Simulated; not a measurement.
**Cl3HOZr: molecular dynamics**

The plan is to follow the molecule's vibrations and see whether its bonds hold. The start is relaxed first. Runs: 100 steps of 0.5 fs under a Nosé-Hoover thermostat at 500 K; 100 steps of 0.5 fs at constant energy, with velocities drawn for 400 K; 100 steps of 0.5 fs under a Langevin thermostat at 1000 K.

Program: an electronic-structure code. Level of theory: RKS PBE0/def2-SVP. These are calculated values, not measurements.

**1. Starting point**

Bond lengths: Zr1–Cl2 2.520 Å, Zr1–Cl3 2.520 Å, Zr1–Cl4 2.518 Å, Zr1–O5 2.069 Å, O5–H6 1.010 Å. Angles: Cl2–Zr1–Cl3 109.5°, Cl2–Zr1–Cl4 109.5°, Cl2–Zr1–O5 109.5°, Cl3–Zr1–Cl4 109.5°, Cl3–Zr1–O5 109.5°, Cl4–Zr1–O5 109.5°, Zr1–O5–H6 109.5°.

As a file:

```xyz
6

Zr    0.0000    0.0000    0.0000
Cl    0.0000    0.0000    2.5200
Cl    2.3764    0.0000   -0.8392
Cl   -1.1869    2.0563   -0.8392
O    -0.9750   -1.6891   -0.6893
H    -1.4296   -2.1548    0.0831
```

**2. Relaxing the start**

input.yaml

```yaml
crystal:
  periodic: [false, false, false]
  atoms:
    - { symbol: Zr, position_ang: [0.0, 0.0, 0.0] }
    - { symbol: Cl, position_ang: [0.0, 0.0, 2.52] }
    - { symbol: Cl, position_ang: [2.3764, 0.0, -0.8392] }
    - { symbol: Cl, position_ang: [-1.1869, 2.0563, -0.8392] }
    - { symbol: O, position_ang: [-0.975, -1.6891, -0.6893] }
    - { symbol: H, position_ang: [-1.4296, -2.1548, 0.0831] }
basis:
  gaussian: { orbitals: def2-SVP }
hamiltonian:
  xc: pbe0
relax:
  f_tol: 0.02
  max_steps: 40
output:
  orbitals: {}
```

The run is started by

```sh
$ dft run input.yaml --threads 2 --pin off --max-ram 3072MiB --backend cpu --events-out ev --progress --plain --runs-dir out
```

Standard output (excerpt; [...] marks lines left out):

```text
Warning: RAYON_NUM_THREADS=2 ignored (pool sized by the plan → 2); use --threads N
[...]
Functional definition: PBE0
[...]
1050 factors; integrals over basis functions are off by at most 1.9e-4 eV
[...]
mean field -40890.92544405 eV, -1502.7137932039 hartree, gradient 1.0e-5 eV, S^2 0.000000; 0 other end points of the search recorded, 0 dependent functions left out
[...]
reference -40890.92550811 eV, -1502.7137955583 hartree; 36, 36 occupied and 68, 68 virtual orbitals, 1050 factors
relax step   1: F+E_penalty+E_count = -40890.92544405 eV  Δ(F+E_penalty+E_count) = +0.000e0 eV  max|allowed force component| = 2.814e0 eV/Å  Δτ_max = 0.0000 Å  (30 SCF iters, accepted)
[...]
relax step   7: F+E_penalty+E_count = -40892.15440855 eV  Δ(F+E_penalty+E_count) = -3.111e-3 eV  max|allowed force component| = 5.754e-2 eV/Å  Δτ_max = 0.0640 Å  (30 SCF iters, accepted)
[...]
relax step   8: F+E_penalty+E_count = -40892.15461175 eV  Δ(F+E_penalty+E_count) = -2.032e-4 eV  max|allowed force component| = 4.133e-3 eV/Å  Δτ_max = 0.0124 Å  (32 SCF iters, accepted)
1050 factors; integrals over basis functions are off by at most 4.0e-4 eV
mean field -40892.15461175 eV, -1502.7589642837 hartree, gradient 1.3e-5 eV, S^2 0.000000; 1 other end points of the search recorded, 0 dependent functions left out
[...]
reference -40892.15467533 eV, -1502.7589666205 hartree; 36, 36 occupied and 68, 68 virtual orbitals, 1050 factors
Total energy: -40892.15467533 eV, -1502.7589666205 hartree
Atom 0 at     0.003217     0.041377     0.126038 Å, force     0.000438     0.000864     0.000405 eV/Å
Atom 1 at     0.150440     0.258255     2.454794 Å, force     0.000714     0.001277    -0.000469 eV/Å
Atom 2 at     2.149414    -0.108550    -0.803305 Å, force    -0.000779     0.000124     0.000622 eV/Å
Atom 3 at    -1.137367     1.876995    -0.780516 Å, force     0.000565    -0.000428     0.000698 eV/Å
Atom 4 at    -0.947489    -1.527318    -0.279132 Å, force    -0.002444    -0.004133    -0.000673 eV/Å
Atom 5 at    -1.433315    -2.328360    -0.482479 Å, force     0.001506     0.002296    -0.000583 eV/Å
Dipole moment:    -0.325637    -0.537172    -0.137681 e Å
```

Wall time 12 s (2 threads of AMD EPYC 9B45 (Zen 5), shared host); peak memory 0.27 GiB.

The steps of the relaxation:

```
step  energy from step 1 (eV)  largest force component (eV/Å)
   1                   0.0000                          2.8144
   2                  -1.0315                          1.3976
   3                  -1.0931                          0.5876
   4                  -1.1363                          0.4364
   5                  -1.1551                          1.5277
   6                  -1.2259                          0.1928
   7                  -1.2290                          0.0575
   8                  -1.2292                          0.0041
```

Step 1 is the start.

After: Bond lengths: Zr1–Cl2 2.343 Å, Zr1–Cl3 2.344 Å, Zr1–Cl4 2.344 Å, Zr1–O5 1.879 Å, O5–H6 0.959 Å. Angles: Cl2–Zr1–Cl3 110.0°, Cl2–Zr1–Cl4 110.0°, Cl2–Zr1–O5 108.9°, Cl3–Zr1–Cl4 110.0°, Cl3–Zr1–O5 108.9°, Cl4–Zr1–O5 108.9°, Zr1–O5–H6 179.8°.

**3. Run 1**

100 steps of 0.5 fs under a Nosé-Hoover thermostat at 500 K, from the relaxed start.

input.yaml

```yaml
crystal:
  periodic: [false, false, false]
  atoms:
    - { symbol: Zr, position_ang: [0.003217, 0.041377, 0.126038] }
    - { symbol: Cl, position_ang: [0.15044, 0.258255, 2.454794] }
    - { symbol: Cl, position_ang: [2.149414, -0.10855, -0.803305] }
    - { symbol: Cl, position_ang: [-1.137367, 1.876995, -0.780516] }
    - { symbol: O, position_ang: [-0.947489, -1.527318, -0.279132] }
    - { symbol: H, position_ang: [-1.433315, -2.32836, -0.482479] }
basis:
  gaussian: { orbitals: def2-SVP }
hamiltonian:
  xc: pbe0
md:
  timestep: 0.5
  n_steps: 100
  ensemble: nvt_nose_hoover
  temperature: 500.0
  initial_velocities: maxwell_boltzmann
  seed: 604197
  nose_hoover: { tau: 300.0, chain_length: 3 }
```

The run is started by

```sh
$ dft run input.yaml --threads 2 --pin off --max-ram 3072MiB --backend cpu --events-out ev --progress --plain --runs-dir out
```

Standard output (excerpt; [...] marks lines left out):

```text
Warning: RAYON_NUM_THREADS=2 ignored (pool sized by the plan → 2); use --threads N
[...]
[... 1 set-up line as earlier in the session ...]
[...]
1055 factors; integrals over basis functions are off by at most 1.8e-4 eV
[...]
mean field -40892.15460446 eV, -1502.7589640159 hartree, gradient 1.7e-5 eV, S^2 0.000000; 0 other end points of the search recorded, 0 dependent functions left out
[...]
reference -40892.15466802 eV, -1502.7589663518 hartree; 36, 36 occupied and 68, 68 virtual orbitals, 1055 factors
md step     0: t =     0.00 fs  T =   500.0 K  F+E_penalty+E_count = -40892.15460446 eV  E_kin = 0.258520 eV  conserved = -40891.89608446 eV  (28 SCF iters)
[...]
md step    12: t =     6.00 fs  T =   365.2 K  F+E_penalty+E_count = -40892.08359025 eV  E_kin = 0.188830 eV  conserved = -40891.89476925 eV  (32 SCF iters)
[...]
md step    24: t =    12.00 fs  T =   314.1 K  F+E_penalty+E_count = -40892.05784174 eV  E_kin = 0.162404 eV  conserved = -40891.89548490 eV  (32 SCF iters)
[...]
md step    36: t =    18.00 fs  T =   302.1 K  F+E_penalty+E_count = -40892.05121496 eV  E_kin = 0.156183 eV  conserved = -40891.89516474 eV  (29 SCF iters)
[...]
md step    48: t =    24.00 fs  T =   262.7 K  F+E_penalty+E_count = -40892.03073656 eV  E_kin = 0.135802 eV  conserved = -40891.89519243 eV  (24 SCF iters)
md step    49: t =    24.50 fs  T =   284.8 K  F+E_penalty+E_count = -40892.04276263 eV  E_kin = 0.147260 eV  conserved = -40891.89577321 eV  (32 SCF iters)
md step    50: t =    25.00 fs  T =   295.3 K  F+E_penalty+E_count = -40892.04842983 eV  E_kin = 0.152683 eV  conserved = -40891.89603089 eV  (32 SCF iters)
```

**4. The log goes on: dynamics from the start**

Output, continued (excerpt; [...] marks lines left out):

```text
md step    51: t =    25.50 fs  T =   285.8 K  F+E_penalty+E_count = -40892.04335312 eV  E_kin = 0.147764 eV  conserved = -40891.89588586 eV  (32 SCF iters)
[...]
md step    63: t =    31.50 fs  T =   162.5 K  F+E_penalty+E_count = -40891.97807646 eV  E_kin = 0.083997 eV  conserved = -40891.89452428 eV  (26 SCF iters)
[...]
md step    75: t =    37.50 fs  T =   271.0 K  F+E_penalty+E_count = -40892.03519401 eV  E_kin = 0.140105 eV  conserved = -40891.89572903 eV  (33 SCF iters)
[...]
md step    87: t =    43.50 fs  T =   294.0 K  F+E_penalty+E_count = -40892.04601519 eV  E_kin = 0.152015 eV  conserved = -40891.89497589 eV  (32 SCF iters)
[...]
md step    99: t =    49.50 fs  T =   284.4 K  F+E_penalty+E_count = -40892.04128266 eV  E_kin = 0.147041 eV  conserved = -40891.89560694 eV  (32 SCF iters)
[...]
md step   100: t =    50.00 fs  T =   296.5 K  F+E_penalty+E_count = -40892.04789700 eV  E_kin = 0.153277 eV  conserved = -40891.89601926 eV  (29 SCF iters)
Total energy: -40892.04796030 eV, -1502.7550449155 hartree
Atom 0 at     0.012033    -0.052151     0.131500 Å, force     0.339624     1.749884     0.168462 eV/Å
Atom 1 at     0.050372     0.407831     2.422183 Å, force     0.102092    -0.233361     0.222425 eV/Å
Atom 2 at     2.110321    -0.028647    -0.886342 Å, force     0.243975    -0.159757    -0.018082 eV/Å
Atom 3 at    -1.022778     1.907730    -0.659662 Å, force    -0.044259    -0.272825    -0.091136 eV/Å
Atom 4 at    -0.946821    -1.569068    -0.312424 Å, force    -0.344122    -0.632448    -0.130364 eV/Å
Atom 5 at    -1.377617    -2.352929    -0.631487 Å, force    -0.297310    -0.451493    -0.151306 eV/Å
Dipole moment:    -0.286911    -0.731226    -0.172379 e Å
```

It took 2.2 min on 2 threads of AMD EPYC 9B45 (Zen 5), shared host; peak memory 0.26 GiB.

**5. The trajectory**

One step in 8; energies are changes from step 0:

```csv
time (fs),T (K),potential energy change (meV/atom),conserved energy change (meV/atom)
0.0,500,0.0,0.00
4.0,452,4.2,0.04
8.0,379,10.4,0.02
12.0,314,16.1,0.10
16.0,321,15.5,0.07
20.0,301,17.3,0.15
24.0,263,20.6,0.15
28.0,196,26.5,0.20
32.0,169,28.8,0.23
36.0,187,27.3,0.23
40.0,248,22.1,0.26
44.0,280,19.3,0.22
48.0,270,20.2,0.23
50.0,296,17.8,0.01
```

time (fs), T (K) and a bar:
```
      0.0        500 ##############################
      2.0        410 #####################
      4.5        454 ##########################
      6.5        346 ###############
      8.5        376 ##################
     11.0        272 ########
     13.0        337 ##############
     15.0        270 #######
     17.5        327 #############
     19.5        280 ########
     21.5        333 ##############
     24.0        263 #######
     26.0        259 ######
     28.5        214 ##
     30.5        210 #
     32.5        195 
     35.0        197 
     37.0        240 ####
     39.0        272 ########
     41.5        332 #############
     43.5        294 ##########
     45.5        325 #############
     48.0        270 #######
     50.0        296 ##########
```

**6. Snapshots as a file**

Extended XYZ, with forces in eV/Å:

```xyz
6
time_fs=6.0 T=365 dE=0.0710
Zr   -0.005    0.026    0.122    0.994    1.096    0.482
Cl    0.138    0.281    2.460   -0.010   -0.065   -0.148
Cl    2.158   -0.097   -0.820   -0.231   -0.036    0.089
Cl   -1.117    1.874   -0.760   -0.127    0.123   -0.107
O    -0.949   -1.508   -0.272    0.198    0.743    0.281
H    -1.271   -2.330   -0.550   -0.824   -1.861   -0.599
6
time_fs=12.5 T=334 dE=0.0861
Zr   -0.009    0.013    0.120    1.407    1.328    0.702
Cl    0.124    0.305    2.463   -0.008   -0.118   -0.267
Cl    2.165   -0.084   -0.837   -0.414   -0.064    0.170
Cl   -1.096    1.873   -0.739   -0.230    0.242   -0.195
O    -0.963   -1.510   -0.270   -0.678   -1.806   -0.640
H    -1.146   -2.389   -0.634   -0.077    0.418    0.230
6
time_fs=19.0 T=272 dE=0.1194
Zr   -0.008    0.006    0.120    0.880    0.265    0.473
Cl    0.110    0.327    2.464    0.011   -0.146   -0.345
Cl    2.168   -0.073   -0.852   -0.519   -0.067    0.239
Cl   -1.078    1.874   -0.720   -0.261    0.294   -0.229
O    -0.991   -1.544   -0.279   -0.121   -2.059   -0.984
H    -1.074   -2.448   -0.700    0.010    1.713    0.846
6
time_fs=25.0 T=295 dE=0.1062
Zr   -0.003    0.001    0.123    0.160   -0.780    0.133
Cl    0.097    0.346    2.461    0.037   -0.163   -0.364
Cl    2.165   -0.063   -0.864   -0.538   -0.063    0.278
Cl   -1.064    1.878   -0.705   -0.230    0.252   -0.214
O    -1.015   -1.587   -0.294    0.710    0.967    0.234
H    -1.065   -2.445   -0.714   -0.139   -0.213   -0.067
6
time_fs=31.0 T=179 dE=0.1674
Zr    0.003   -0.007    0.126   -0.335   -1.186   -0.127
Cl    0.085    0.364    2.455    0.065   -0.179   -0.303
Cl    2.156   -0.053   -0.872   -0.458   -0.069    0.273
Cl   -1.052    1.884   -0.691   -0.172    0.146   -0.178
O    -1.026   -1.615   -0.306    1.152    2.986    1.148
H    -1.097   -2.446   -0.716   -0.252   -1.699   -0.812
6
time_fs=37.5 T=271 dE=0.1194
Zr    0.007   -0.021    0.128   -0.479   -0.784   -0.228
Cl    0.072    0.381    2.445    0.089   -0.197   -0.147
Cl    2.143   -0.044   -0.879   -0.260   -0.093    0.205
Cl   -1.041    1.893   -0.679   -0.109   -0.002   -0.139
O    -1.013   -1.613   -0.311    0.695    0.292   -0.083
H    -1.171   -2.481   -0.728    0.065    0.784    0.392
6
time_fs=44.0 T=280 dE=0.1161
Zr    0.010   -0.038    0.130   -0.166    0.415   -0.084
Cl    0.060    0.396    2.433    0.100   -0.218    0.051
Cl    2.126   -0.035   -0.883    0.003   -0.130    0.092
Cl   -1.031    1.901   -0.668   -0.065   -0.155   -0.109
O    -0.980   -1.589   -0.311   -0.384   -1.642   -0.752
H    -1.279   -2.459   -0.703    0.513    1.729    0.801
6
time_fs=50.0 T=296 dE=0.1067
Zr    0.012   -0.052    0.132    0.340    1.750    0.169
Cl    0.050    0.408    2.422    0.102   -0.233    0.222
Cl    2.110   -0.029   -0.886    0.244   -0.160   -0.018
Cl   -1.023    1.908   -0.660   -0.044   -0.273   -0.091
O    -0.947   -1.569   -0.312   -0.344   -0.632   -0.130
H    -1.378   -2.353   -0.631   -0.297   -0.452   -0.151
```

On run 1: Against a set 500 K the second half averages 258 K with a spread of 51 K; 21 meV/atom has gone into potential energy, and a thermostat that acts over some 300 fs has not made it up in 50 fs. The conserved energy strays from its start by at most 0.26 meV/atom, 1.0 % of the mean kinetic energy, which is good for a step of 0.5 fs. No bond forms or breaks.

**7. Run 2**

100 steps of 0.5 fs at constant energy, with velocities drawn for 400 K, from the relaxed start.

input.yaml: that of step 3 with these lines changed.

```diff
@@ -16,6 +16,5 @@
   n_steps: 100
-  ensemble: nvt_nose_hoover
-  temperature: 500.0
+  ensemble: nve
+  temperature: 400.0
   initial_velocities: maxwell_boltzmann
-  seed: 604197
-  nose_hoover: { tau: 300.0, chain_length: 3 }
+  seed: 902339
```

The run is started by

```sh
$ dft run input.yaml --threads 2 --pin off --max-ram 3072MiB --backend cpu --events-out ev --progress --plain --runs-dir out
```

Standard output (excerpt; [...] marks lines left out):

```text
Warning: RAYON_NUM_THREADS=2 ignored (pool sized by the plan → 2); use --threads N
[...]
[... 1 set-up line as earlier in the session ...]
[...]
1055 factors; integrals over basis functions are off by at most 1.8e-4 eV
[...]
mean field -40892.15460446 eV, -1502.7589640159 hartree, gradient 1.7e-5 eV, S^2 0.000000; 0 other end points of the search recorded, 0 dependent functions left out
[...]
reference -40892.15466802 eV, -1502.7589663518 hartree; 36, 36 occupied and 68, 68 virtual orbitals, 1055 factors
md step     0: t =     0.00 fs  T =   400.0 K  F+E_penalty+E_count = -40892.15460446 eV  E_kin = 0.206816 eV  conserved = -40891.94778846 eV  (28 SCF iters)
[...]
md step    12: t =     6.00 fs  T =   334.8 K  F+E_penalty+E_count = -40892.12074939 eV  E_kin = 0.173105 eV  conserved = -40891.94764412 eV  (32 SCF iters)
[...]
md step    24: t =    12.00 fs  T =   231.5 K  F+E_penalty+E_count = -40892.06744858 eV  E_kin = 0.119691 eV  conserved = -40891.94775794 eV  (32 SCF iters)
[...]
md step    36: t =    18.00 fs  T =   120.4 K  F+E_penalty+E_count = -40892.00986269 eV  E_kin = 0.062235 eV  conserved = -40891.94762814 eV  (28 SCF iters)
[...]
md step    48: t =    24.00 fs  T =    76.2 K  F+E_penalty+E_count = -40891.98709283 eV  E_kin = 0.039395 eV  conserved = -40891.94769823 eV  (25 SCF iters)
md step    49: t =    24.50 fs  T =    78.0 K  F+E_penalty+E_count = -40891.98804751 eV  E_kin = 0.040310 eV  conserved = -40891.94773765 eV  (26 SCF iters)
md step    50: t =    25.00 fs  T =    78.5 K  F+E_penalty+E_count = -40891.98833892 eV  E_kin = 0.040591 eV  conserved = -40891.94774744 eV  (26 SCF iters)
```

**8. The log goes on: dynamics from the start**

The log, continued (excerpt; [...] marks lines left out):

```text
md step    51: t =    25.50 fs  T =    77.6 K  F+E_penalty+E_count = -40891.98782649 eV  E_kin = 0.040106 eV  conserved = -40891.94772010 eV  (26 SCF iters)
[...]
md step    63: t =    31.50 fs  T =   117.0 K  F+E_penalty+E_count = -40892.00811313 eV  E_kin = 0.060488 eV  conserved = -40891.94762473 eV  (25 SCF iters)
[...]
md step    75: t =    37.50 fs  T =   209.4 K  F+E_penalty+E_count = -40892.05603245 eV  E_kin = 0.108258 eV  conserved = -40891.94777456 eV  (32 SCF iters)
[...]
md step    87: t =    43.50 fs  T =   273.4 K  F+E_penalty+E_count = -40892.08901757 eV  E_kin = 0.141376 eV  conserved = -40891.94764174 eV  (32 SCF iters)
[...]
md step    99: t =    49.50 fs  T =   290.4 K  F+E_penalty+E_count = -40892.09791185 eV  E_kin = 0.150167 eV  conserved = -40891.94774454 eV  (29 SCF iters)
[...]
md step   100: t =    50.00 fs  T =   292.6 K  F+E_penalty+E_count = -40892.09903833 eV  E_kin = 0.151263 eV  conserved = -40891.94777558 eV  (29 SCF iters)
Total energy: -40892.09910183 eV, -1502.7569243319 hartree
Atom 0 at     0.032141     0.049277     0.164397 Å, force    -0.985007     0.198884    -0.203635 eV/Å
Atom 1 at     0.087343     0.248477     2.515320 Å, force     0.087263    -0.026742    -0.168020 eV/Å
Atom 2 at     2.077214    -0.121667    -0.890833 Å, force     0.558240     0.006598    -0.085480 eV/Å
Atom 3 at    -1.116384     1.882246    -0.827450 Å, force     0.240858    -0.378038     0.270330 eV/Å
Atom 4 at    -0.876572    -1.527462    -0.329031 Å, force     0.070656    -0.094648     0.137862 eV/Å
Atom 5 at    -1.156189    -2.420455    -0.561663 Å, force     0.027991     0.293947     0.048942 eV/Å
Dipole moment:    -0.146169    -0.582858    -0.091485 e Å
```

It took 2.2 min on 2 threads of AMD EPYC 9B45 (Zen 5), shared host; peak memory 0.26 GiB.

**9. What the atoms did**

The trajectory, every 8 steps (energies from step 0):

```
time (fs)  T (K)  potential energy change (meV/atom)  total energy change (meV/atom)
      0.0    400                                 0.0                            0.00
      4.0    373                                 2.3                            0.00
      8.0    312                                 7.6                            0.00
     12.0    231                                14.5                            0.00
     16.0    156                                21.1                            0.01
     20.0    101                                25.8                            0.01
     24.0     76                                27.9                            0.01
     28.0     87                                27.0                            0.02
     32.0    125                                23.7                            0.02
     36.0    182                                18.8                            0.02
     40.0    233                                14.4                            0.02
     44.0    277                                10.6                            0.02
     48.0    283                                10.1                            0.02
     50.0    293                                 9.3                            0.00
```

time (fs), T (K) and a bar:
```
      0.0        400 ##############################
      2.0        390 #############################
      4.5        363 ###########################
      6.5        329 #######################
      8.5        302 #####################
     11.0        250 ################
     13.0        207 ############
     15.0        167 ########
     17.5        130 #####
     19.5        104 ###
     21.5         86 #
     24.0         76 
     26.0         76 
     28.5         93 ##
     30.5        107 ###
     32.5        134 #####
     35.0        167 ########
     37.0        202 ############
     39.0        222 #############
     41.5        258 #################
     43.5        273 ##################
     45.5        290 ####################
     48.0        283 ###################
     50.0        293 ####################
```

(Continued in part 2 of 2.)
